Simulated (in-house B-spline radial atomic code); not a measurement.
# Og⁴⁺: excited configurations

Wanted: excitation energies of Og⁴⁺ as differences of total energies (ΔSCF).

The numbers are computed with in-house B-spline radial atomic code version 1 (scalar-relativistic (spin-free one-electron X2C) M06-2X, spin-polarised, spherical density, exact exchange averaged over the configuration, Fermi nucleus, basis-set limit), except any that are marked as measured or tabulated.

**1. Starting point**

| Quantity | Value |
| --- | --- |
| element | oganesson (Z = 118) |
| charge | +4 |
| electrons | 114 |
| configuration | [Rn] 5f14 6d10 7s2 7p2 |
| Hamiltonian | scalar-relativistic (X2C) |
| nucleus | Fermi, rms radius 6.135 fm |

The outer shells:

[Rn] 5f14 6d10 7s2 7p2
```
[Rn] core
5f [↑↓][↑↓][↑↓][↑↓][↑↓][↑↓][↑↓]
6d [↑↓][↑↓][↑↓][↑↓][↑↓]
7s [↑↓]
7p [↑ ][↑ ][  ]
```

Where spins are not typed, each open shell is filled with up spins first.

The configuration is taken from the isoelectronic series, and need not be the lowest at this charge.

**2. Reference run**

Settings of the run:

```ini
Z = 118
electrons = 114.0
configuration = [Rn] 5f14 6d10 7s2 7p2
hamiltonian = x2c
method = m062x
spin_polarised = True
nucleus = fermi
rms_radius = 6.1351936736526005
mass_number = 295
atomic_mass = 295.216178
speed_of_light = 137.035999084
exact_exchange = averaged over the configuration
```

Run with:

```
$ python run_scf.py task.json out
```

One command runs all members of the session, one after another, from task.json.

Main fields of the result record, rounded:

```text
{
  "status": "converged",
  "warnings": ["restarted with heavier damping", "states collapsed into the nucleus by a negative tau potential were left out of the aufbau"],
  "scf [iteration, energy, orbital gradient]": [
    [1, -54326.4751006, 0.482],
    [2, -54326.5211427, 0.00468],
    [3, -54326.5213104, 0.00371],
    [4, -54326.5213876, 0.00344],
    [5, -54326.5214267, 0.00323],
    [6, -54326.5214491, 0.00305],
    [7, -54326.5214637, 0.0029],
    [8, -54326.5214744, 0.00275],
    [9, -54326.5214831, 0.0028],
    [10, -54326.5214905, 0.00285],
    [11, -54326.5214972, 0.0029],
    [12, -54326.5215034, 0.00295],
    [13, -54326.5215094, 0.00299],
    [14, -54326.5215152, 0.00303],
    [15, -54326.521521, 0.00307],
    [16, -54326.5215268, 0.00311],
    [17, -54326.5215535, 0.00299],
    [18, -54326.5215887, 0.00227],
    [19, -54326.5216194, 0.00338],
    [20, -54326.4962527, 0.0486],
    [21, -54326.5216162, 0.00244],
    [22, -54326.5215749, 0.00257],
    [23, -54326.3160351, 0.156],
    [24, -54307.612835, 1.62],
    [25, -54326.4402465, 0.0796],
    [26, -54326.1993977, 0.21],
    [27, -54326.5213446, 0.0132],
    [28, -54326.5211229, 0.00814],
    [29, -54326.5216359, 0.00306],
    [30, -54326.5216372, 0.00295],
    [31, -54326.5216185, 0.00314],
    [32, -54326.5214701, 0.00849],
    [33, -54326.5215711, 0.00812],
    [34, -54326.5215793, 0.0109],
    [35, -54326.5215548, 0.0105],
    [36, -54326.5169776, 0.0394],
    [37, -54326.5201531, 0.0161],
    [38, -54326.5095875, 0.0414],
    [39, -54326.5213353, 0.00707],
    [40, -54326.5215002, 0.00612],
    [41, -54326.5214493, 0.0094],
    [42, -54326.5215855, 0.00521],
    [43, -54326.5216063, 0.0051],
    [44, -54326.5216596, 0.00555],
    [45, -54326.5215692, 0.00527],
    "... 42 more rows left out ..."
  ],
  "energy [hartree]": {"total": -54326.5219015, "kinetic": 82821.5497496, "nuclear": -155241.278391, "coulomb": 18899.1791944, "exact_exchange": -422.909359453, "xc": -383.06309476},
  "orbitals [hartree, bohr; first row names the columns]": [
    ["name", "occ", "eps", "<r>", "<r^2>", "<1/r>", "r_max"],
    ["1s up", 1.0, -8155.8008, 0.0077193, 9.3171e-05, 279.33, 0.0033372],
    ["1s down", 1.0, -8155.7976, 0.0077193, 9.3171e-05, 279.33, 0.0033372],
    ["2s up", 1.0, -1709.6526, 0.035733, 0.0015929, 71.29, 0.030374],
    ["2s down", 1.0, -1709.6514, 0.035733, 0.0015929, 71.29, 0.030374],
    ["2p up", 3.0, -1258.0878, 0.037363, 0.0017437, 35.752, 0.028167],
    ["2p down", 3.0, -1258.0855, 0.037363, 0.0017437, 35.752, 0.028167],
    ["3s up", 1.0, -467.56962, 0.096679, 0.010892, 23.186, 0.090168],
    ["3s down", 1.0, -467.56753, 0.096679, 0.010892, 23.186, 0.090169],
    ["3p up", 3.0, -347.69836, 0.10708, 0.013461, 14.062, 0.099289],
    ["3p down", 3.0, -347.69566, 0.10708, 0.013461, 14.062, 0.099289],
    ["3d up", 5.0, -272.73899, 0.10133, 0.012004, 11.83, 0.083647],
    ["3d down", 5.0, -272.73786, 0.10133, 0.012004, 11.83, 0.083647],
    ["4s up", 1.0, -139.76108, 0.20797, 0.049126, 9.3772, 0.20088],
    ["4s down", 1.0, -139.7582, 0.20797, 0.049127, 9.3771, 0.20088],
    ["4p up", 3.0, -100.76685, 0.23579, 0.063389, 6.3558, 0.22712],
    ["4p down", 3.0, -100.7634, 0.23579, 0.063391, 6.3557, 0.22713],
    ["4d up", 5.0, -72.71968, 0.2468, 0.070085, 5.4294, 0.23289],
    ["4d down", 5.0, -72.717853, 0.2468, 0.070085, 5.4295, 0.23289],
    ["5s up", 1.0, -40.28511, 0.40711, 0.18585, 4.2201, 0.39744],
    ["5s down", 1.0, -40.281525, 0.40713, 0.18587, 4.2199, 0.39745],
    ["5p up", 3.0, -26.855474, 0.47377, 0.25232, 3.0455, 0.45816],
    ["5p down", 3.0, -26.85177, 0.47382, 0.25238, 3.0451, 0.45818],
    ["4f up", 7.0, -49.40346, 0.23314, 0.062461, 5.0061, 0.19486],
    ["4f down", 7.0, -49.402054, 0.23314, 0.062461, 5.0062, 0.19486],
    ["5d up", 5.0, -16.452963, 0.53676, 0.32617, 2.5288, 0.50755],
    ["5d down", 5.0, -16.451499, 0.53679, 0.32621, 2.5288, 0.50752],
    ["6s up", 1.0, -10.13204, 0.80583, 0.72279, 1.8748, 0.77016],
    ["6s down", 1.0, -10.125276, 0.80578, 0.72267, 1.875, 0.77036],
    ["6p up", 3.0, -6.0884125, 0.99049, 1.0964, 1.3703, 0.92569],
    ["6p down", 3.0, -6.0767023, 0.98847, 1.091, 1.3725, 0.92575],
    ["5f up", 7.0, -7.4994915, 0.61301, 0.43294, 2.1076, 0.54697],
    ["5f down", 7.0, -7.4991063, 0.61311, 0.43303, 2.1072, 0.54696],
    ["6d up", 5.0, -2.9608303, 1.2902, 1.8768, 1.0107, 1.1496],
    ["6d down", 5.0, -2.933478, 1.2759, 1.8333, 1.0223, 1.1443],
    ["7s up", 1.0, -2.6224798, 1.733, 3.3293, 0.77945, 1.6092],
    ["7s down", 1.0, -2.5009597, 1.7182, 3.2851, 0.79356, 1.5825],
    ["7p up", 2.0, -1.6736121, 2.2181, 5.4576, 0.57837, 2.0622]
  ],
  "sum_r [bohr^k]": {"-1": 1452.443, "1": 55.59707, "2": 57.58757}
}
```

Wall time 8.8 s (1 thread, shared host).

Meta-GGA runs start from a PBE run whose iterations are not counted.

**3. Run with [Rn] 5f13 6d10 7s2 7p2 8p1**

Settings: those of step 2 with these lines changed.

```diff
@@ -2,3 +2,3 @@
 electrons = 114.0
-configuration = [Rn] 5f14 6d10 7s2 7p2
+configuration = [Rn] 5f13 6d10 7s2 7p2 8p1
 hamiltonian = x2c
```

Results of the run:

```text
{
  "status": "converged",
  "warnings": ["restarted with heavier damping", "states collapsed into the nucleus by a negative tau potential were left out of the aufbau"],
  "scf [iteration, energy, orbital gradient]": [
    [1, -54319.7848139, 0.482],
    [2, -54319.8339752, 0.00592],
    [3, -54319.8342195, 0.00522],
    [4, -54319.8343745, 0.00459],
    [5, -54319.8344815, 0.00402],
    [6, -54319.8345596, 0.00351],
    [7, -54319.8346185, 0.00306],
    [8, -54319.8346641, 0.00275],
    [9, -54319.8346997, 0.0028],
    [10, -54319.834728, 0.00285],
    [11, -54319.8347506, 0.0029],
    [12, -54319.8347691, 0.00295],
    [13, -54319.8347843, 0.00299],
    [14, -54319.8347972, 0.00303],
    [15, -54319.8348084, 0.00307],
    [16, -54319.8348182, 0.00311],
    [17, -54319.8348559, 0.00299],
    [18, -54319.834893, 0.00225],
    [19, -54319.8349242, 0.00335],
    [20, -54317.713394, 0.463],
    [21, -54319.8347911, 0.00474],
    [22, -54319.8347326, 0.0114],
    [23, -54319.8319168, 0.0134],
    [24, -54319.8347308, 0.00688],
    [25, -54319.8347397, 0.00681],
    [26, -54319.8347827, 0.00622],
    [27, -54319.8347703, 0.00641],
    [28, -54319.8347483, 0.00453],
    [29, -54319.8349282, 0.00352],
    [30, -54319.8349454, 0.00344],
    [31, -54319.8349653, 0.00299],
    [32, -54319.8349793, 0.00317],
    [33, -54319.8349419, 0.0034],
    [34, -54319.7033282, 0.233],
    [35, -54319.8333048, 0.0152],
    [36, -54319.8348541, 0.00319],
    [37, -54319.8342809, 0.00938],
    [38, -54319.8346054, 0.00644],
    [39, -54319.8348999, 0.00777],
    [40, -54319.8347607, 0.00541],
    [41, -54319.8345455, 0.00918],
    [42, -54319.8349156, 0.00358],
    [43, -54319.8349426, 0.00367],
    [44, -54319.8347546, 0.011],
    [45, -54319.8348171, 0.00943],
    "... 43 more rows left out ..."
  ],
  "energy [hartree]": {"total": -54319.8352055, "kinetic": 82818.383142, "nuclear": -155150.381348, "coulomb": 18816.3796895, "exact_exchange": -421.720397209, "xc": -382.496291651},
  "orbitals [hartree, bohr; first row names the columns]": [
    ["name", "occ", "eps", "<r>"],
    ["1s up", 1.0, -8156.5881, 0.0077193],
    ["1s down", 1.0, -8156.5841, 0.0077193],
    ["2s up", 1.0, -1710.474, 0.035733],
    ["2s down", 1.0, -1710.4715, 0.035733],
    ["2p up", 3.0, -1258.9117, 0.037363],
    ["2p down", 3.0, -1258.9074, 0.037363],
    ["3s up", 1.0, -468.43919, 0.09668],
    ["3s down", 1.0, -468.42439, 0.096679],
    ["3p up", 3.0, -348.56911, 0.10708],
    ["3p down", 3.0, -348.55057, 0.10708],
    ["3d up", 5.0, -273.60922, 0.10133],
    ["3d down", 5.0, -273.58827, 0.10133],
    ["4s up", 1.0, -140.6086, 0.20795],
    ["4s down", 1.0, -140.59303, 0.20795],
    ["4p up", 3.0, -101.60643, 0.23576],
    ["4p down", 3.0, -101.58998, 0.23576],
    ["4d up", 5.0, -73.55633, 0.24675],
    ["4d down", 5.0, -73.540962, 0.24673],
    ["5s up", 1.0, -41.090551, 0.40679],
    ["5s down", 1.0, -41.048402, 0.40673],
    ["5p up", 3.0, -27.635881, 0.47293],
    ["5p down", 3.0, -27.580358, 0.47299],
    ["4f up", 7.0, -50.249177, 0.23305],
    ["4f down", 7.0, -50.225202, 0.23319],
    ["5d up", 5.0, -17.201235, 0.53472],
    ["5d down", 5.0, -17.130752, 0.53491],
    ["6s up", 1.0, -10.725427, 0.79924],
    ["6s down", 1.0, -10.696659, 0.79914],
    ["6p up", 3.0, -6.59211, 0.97687],
    ["6p down", 3.0, -6.5559921, 0.97535],
    ["5f up", 7.0, -8.2052338, 0.607],
    ["5f down", 6.0, -8.1689466, 0.60742],
    ["6d up", 5.0, -3.3595373, 1.251],
    ["6d down", 5.0, -3.3139552, 1.2416],
    ["7s up", 1.0, -2.9122606, 1.6721],
    ["7s down", 1.0, -2.7818881, 1.6654],
    ["7p up", 2.0, -1.8719757, 2.1096],
    ["8p up", 1.0, -0.8848318, 4.2285]
  ],
  "sum_r [bohr^k]": {"-1": 1451.678, "1": 58.31786, "2": 73.63324},
  "energy_minus_base [hartree]": 6.686696
}
```

Run time: 11 s. Hardware: 1 thread, shared host.

energy_minus_base is the energy less that of the reference run.

**4. [Xe] 4f14 5d9 5f14 6s2 6p6 6d10 7s2 7p2 8d1**

Settings: those of step 3 with these lines changed.

```diff
@@ -2,3 +2,3 @@
 electrons = 114.0
-configuration = [Rn] 5f13 6d10 7s2 7p2 8p1
+configuration = [Xe] 4f14 5d9 5f14 6s2 6p6 6d10 7s2 7p2 8d1
 hamiltonian = x2c
```

Results of the run:

```text
{
  "status": "converged",
  "warnings": ["restarted with heavier damping", "states collapsed into the nucleus by a negative tau potential were left out of the aufbau"],
  "scf [iteration, energy, orbital gradient]": [
    [1, -54310.5991288, 0.482],
    [2, -54310.6510073, 0.00525],
    [3, -54310.6513931, 0.00371],
    [4, -54310.6515466, 0.00344],
    [5, -54310.651621, 0.00323],
    [6, -54310.6516648, 0.00305],
    [7, -54310.6516948, 0.0029],
    [8, -54310.6517172, 0.00275],
    [9, -54310.6517348, 0.0028],
    [10, -54310.6517491, 0.00285],
    [11, -54310.6517612, 0.0029],
    [12, -54310.6517716, 0.00295],
    [13, -54310.6517808, 0.00299],
    [14, -54310.6517892, 0.00303],
    [15, -54310.6517971, 0.00307],
    [16, -54310.6518045, 0.00311],
    [17, -54310.6518361, 0.00299],
    [18, -54310.6518723, 0.00226],
    [19, -54310.6518758, 0.00337],
    [20, -54310.6476226, 0.0126],
    [21, -54310.6514892, 0.00323],
    [22, -54310.6514832, 0.00334],
    [23, -54310.6517928, 0.0023],
    [24, -54310.6518348, 0.0019],
    [25, -54310.6518328, 0.00186],
    [26, -54310.6518277, 0.00213],
    [27, -54310.65183, 0.00195],
    [28, -54310.6518499, 0.00199],
    [29, -54310.6518377, 0.00338],
    [30, -54310.6518877, 0.00339],
    [31, -54310.6518803, 0.00324],
    [32, -54310.6517473, 0.00269],
    [33, -54310.0772307, 0.0252],
    [34, -54310.0237828, 0.0221],
    [35, -54310.6518399, 0.00344],
    [36, -54310.6517056, 0.00395],
    [37, -54310.6518394, 0.00378],
    [38, -54310.6518619, 0.00364],
    [39, -54310.6515778, 0.00432],
    [40, -54310.6512505, 0.00789],
    [41, -54310.6516233, 0.00339],
    [42, -54310.6516549, 0.00552],
    [43, -54310.6518174, 0.00387],
    [44, -54310.6518751, 0.00372],
    [45, -54310.6518587, 0.00384],
    "... 48 more rows left out ..."
  ],
  "energy [hartree]": {"total": -54310.6521854, "kinetic": 82807.8141293, "nuclear": -155116.032757, "coulomb": 18801.1920036, "exact_exchange": -421.150962987, "xc": -382.474597917},
  "orbitals [hartree, bohr; first row names the columns]": [
    ["name", "occ", "eps", "<r>"],
    ["1s up", 1.0, -8156.8843, 0.0077193],
    ["1s down", 1.0, -8156.8807, 0.0077193],
    ["2s up", 1.0, -1710.7558, 0.035732],
    ["2s down", 1.0, -1710.7386, 0.035732],
    ["2p up", 3.0, -1259.1912, 0.037362],
    ["2p down", 3.0, -1259.168, 0.037362],
    ["3s up", 1.0, -468.6139, 0.096674],
    ["3s down", 1.0, -468.59719, 0.096674],
    ["3p up", 3.0, -348.73694, 0.10707],
    ["3p down", 3.0, -348.71882, 0.10707],
    ["3d up", 5.0, -273.78617, 0.10132],
    ["3d down", 5.0, -273.76371, 0.10133],
    ["4s up", 1.0, -140.7675, 0.20794],
    ["4s down", 1.0, -140.7362, 0.20794],
    ["4p up", 3.0, -101.76364, 0.23574],
    ["4p down", 3.0, -101.73197, 0.23575],
    ["4d up", 5.0, -73.71359, 0.24672],
    ["4d down", 5.0, -73.675719, 0.24687],
    ["5s up", 1.0, -41.221398, 0.40664],
    ["5s down", 1.0, -41.144038, 0.40649],
    ["5p up", 3.0, -27.754502, 0.47261],
    ["5p down", 3.0, -27.640911, 0.4727],
    ["4f up", 7.0, -50.396316, 0.23303],
    ["4f down", 7.0, -50.373482, 0.233],
    ["5d up", 5.0, -17.30838, 0.53408],
    ["5d down", 4.0, -17.254514, 0.53591],
    ["5f up", 7.0, -8.2983536, 0.60564],
    ["5f down", 7.0, -8.2289975, 0.60692],
    ["6s up", 1.0, -10.790968, 0.79828],
    ["6s down", 1.0, -10.760623, 0.79857],
    ["6p up", 3.0, -6.6464726, 0.97562],
    ["6p down", 3.0, -6.6139678, 0.97452],
    ["6d up", 5.0, -3.4080062, 1.2499],
    ["6d down", 5.0, -3.3648656, 1.2385],
    ["7s up", 1.0, -2.9597186, 1.6772],
    ["7s down", 1.0, -2.8283873, 1.663],
    ["7p up", 2.0, -1.929075, 2.1279],
    ["8d up", 1.0, -0.62428404, 5.3793]
  ],
  "sum_r [bohr^k]": {"-1": 1451.389, "1": 59.53643, "2": 86.98791},
  "energy_minus_base [hartree]": 15.8697161
}
```

Run time: 11 s. Hardware: 1 thread, shared host.

Radial density 4πr²n(r) and radial functions P(r) = rR(r):

```
r (bohr)      4πr²n  5d down    7p up    8d up
 0.00157      202.8   0.0005   0.0123   0.0001
 0.00257      231.7   0.0016   0.0225   0.0002
 0.00421      226.8   0.0053   0.0405   0.0006
 0.00691      184.8   0.0173   0.0700   0.0020
  0.0113      158.5   0.0542   0.1090   0.0063
  0.0186      215.5   0.1574   0.1355   0.0183
  0.0304      250.3   0.3816   0.0897   0.0442
  0.0499      194.3   0.6786  -0.0716   0.0780
  0.0818      252.8   0.5725  -0.1670   0.0634
   0.134      175.9  -0.4416   0.0970  -0.0553
   0.220      188.9  -0.8635   0.1604  -0.0871
   0.361      85.02   0.9106  -0.3078   0.1245
   0.591      65.58   1.4948   0.1767   0.0234
   0.969      28.86   0.4027   0.3156  -0.2393
    1.59      9.648   0.0238  -0.6773   0.1120
    2.61      1.422   0.0010  -0.6399   0.3484
    4.27     0.1517   0.0000  -0.1211  -0.3480
    7.00     0.1735   0.0000  -0.0003  -0.4165
    11.5   0.001220   0.0000  -0.0012  -0.0349
    18.8  1.588e-06   0.0000   0.0003   0.0012
```

On the record's full grid the radial density has clear maxima near r = 0.0033, 0.030, 0.082, 0.17, 5.5 bohr.

X-ray form factor of the spherical density:

```
sinθ/λ (1/Å)  f (electrons)
           0        114.000
         0.1        109.250
         0.2        100.275
         0.3         89.929
         0.4         80.615
         0.6         66.065
         0.8         55.613
           1         47.750
         1.4         36.930
         1.8         29.925
         2.5         21.238
           4         12.748
           6          8.328
```

**5. Configuration [Xe] 4f14 5d10 5f14 6s2 6p5 6d10 6f1 7s2 7p2**

Settings: those of step 4 with these lines changed.

```diff
@@ -2,3 +2,3 @@
 electrons = 114.0
-configuration = [Xe] 4f14 5d9 5f14 6s2 6p6 6d10 7s2 7p2 8d1
+configuration = [Xe] 4f14 5d10 5f14 6s2 6p5 6d10 6f1 7s2 7p2
 hamiltonian = x2c
```

Results of the run:

```text
{
  "status": "converged",
  "warnings": ["restarted with heavier damping", "states collapsed into the nucleus by a negative tau potential were left out of the aufbau"],
  "scf [iteration, energy, orbital gradient]": [
    [1, -54321.4314522, 0.482],
    [2, -54321.477269, 0.0041],
    [3, -54321.4774099, 0.00371],
    [4, -54321.4774775, 0.00345],
    [5, -54321.4775135, 0.00323],
    [6, -54321.4775351, 0.00305],
    [7, -54321.4775497, 0.0029],
    [8, -54321.4775606, 0.00275],
    [9, -54321.4775694, 0.0028],
    [10, -54321.477577, 0.00285],
    [11, -54321.4775838, 0.0029],
    [12, -54321.4775901, 0.00295],
    [13, -54321.4775962, 0.00299],
    [14, -54321.477602, 0.00304],
    [15, -54321.4776079, 0.00308],
    [16, -54321.4776137, 0.00311],
    [17, -54321.4776404, 0.00299],
    [18, -54321.4776757, 0.00227],
    [19, -54321.4777064, 0.00338],
    [20, -54321.4557586, 0.0478],
    [21, -54321.4776809, 0.00189],
    [22, -54321.4776809, 0.00189],
    [23, -54321.4775486, 0.00885],
    [24, -54321.4773502, 0.00957],
    [25, -54321.4776184, 0.00209],
    [26, -54321.4776289, 0.00155],
    [27, -54321.477543, 0.00418],
    [28, -54321.4776308, 0.00104],
    [29, -54321.4774105, 0.00677],
    [30, -54321.4775037, 0.00617],
    [31, -54321.4755067, 0.0169],
    [32, -54321.4759124, 0.0142],
    [33, -54321.4776097, 0.00213],
    [34, -54321.4776513, 0.00265],
    [35, -54321.4776462, 0.00236],
    [36, -54321.47762, 0.00236],
    [37, -54321.4776431, 0.00319],
    [38, -54321.4776393, 0.00377],
    [39, -54321.4776583, 0.00406],
    [40, -54321.4776294, 0.00274],
    [41, -54321.477574, 0.0052],
    [42, -54321.4776336, 0.00261],
    [43, -54321.4760573, 0.0178],
    [44, -54253.8959052, 3.49],
    [45, -54321.4773315, 0.0119],
    "... 67 more rows left out ..."
  ],
  "energy [hartree]": {"total": -54321.4779885, "kinetic": 82814.6072137, "nuclear": -155197.17923, "coulomb": 18865.9820147, "exact_exchange": -422.08119703, "xc": -382.806789812},
  "orbitals [hartree, bohr; first row names the columns]": [
    ["name", "occ", "eps", "<r>"],
    ["1s up", 1.0, -8156.1752, 0.0077193],
    ["1s down", 1.0, -8156.1621, 0.0077193],
    ["2s up", 1.0, -1709.9949, 0.035732],
    ["2s down", 1.0, -1709.9887, 0.035732],
    ["2p up", 3.0, -1258.4301, 0.037362],
    ["2p down", 3.0, -1258.4195, 0.037362],
    ["3s up", 1.0, -467.89379, 0.096678],
    ["3s down", 1.0, -467.88367, 0.096678],
    ["3p up", 3.0, -348.02187, 0.10708],
    ["3p down", 3.0, -348.00956, 0.10708],
    ["3d up", 5.0, -273.06149, 0.10133],
    ["3d down", 5.0, -273.05487, 0.10133],
    ["4s up", 1.0, -140.08101, 0.20797],
    ["4s down", 1.0, -140.06683, 0.20797],
    ["4p up", 3.0, -101.08612, 0.23579],
    ["4p down", 3.0, -101.06995, 0.2358],
    ["4d up", 5.0, -73.037948, 0.24679],
    ["4d down", 5.0, -73.027953, 0.24679],
    ["5s up", 1.0, -40.598333, 0.40707],
    ["5s down", 1.0, -40.577413, 0.40713],
    ["5p up", 3.0, -27.166596, 0.47368],
    ["5p down", 3.0, -27.142176, 0.474],
    ["4f up", 7.0, -49.720794, 0.23313],
    ["4f down", 7.0, -49.713063, 0.23312],
    ["5d up", 5.0, -16.761109, 0.53646],
    ["5d down", 5.0, -16.740665, 0.53625],
    ["5f up", 7.0, -7.800729, 0.61166],
    ["5f down", 7.0, -7.7779099, 0.61156],
    ["6s up", 1.0, -10.412593, 0.80336],
    ["6s down", 1.0, -10.329571, 0.80317],
    ["6p up", 3.0, -6.3335597, 0.98343],
    ["6p down", 2.0, -6.300865, 0.98149],
    ["6d up", 5.0, -3.1525784, 1.268],
    ["6d down", 5.0, -3.0831787, 1.2553],
    ["6f up", 1.0, -1.0753854, 2.143],
    ["7s up", 1.0, -2.7387722, 1.7037],
    ["7s down", 1.0, -2.5794801, 1.6965],
    ["7p up", 2.0, -1.749926, 2.1705]
  ],
  "sum_r [bohr^k]": {"-1": 1452.072, "1": 56.32608, "2": 60.34829},
  "energy_minus_base [hartree]": 5.04391301
}
```

It took 11 s on 1 thread, shared host.

[end of part 1 of 2]
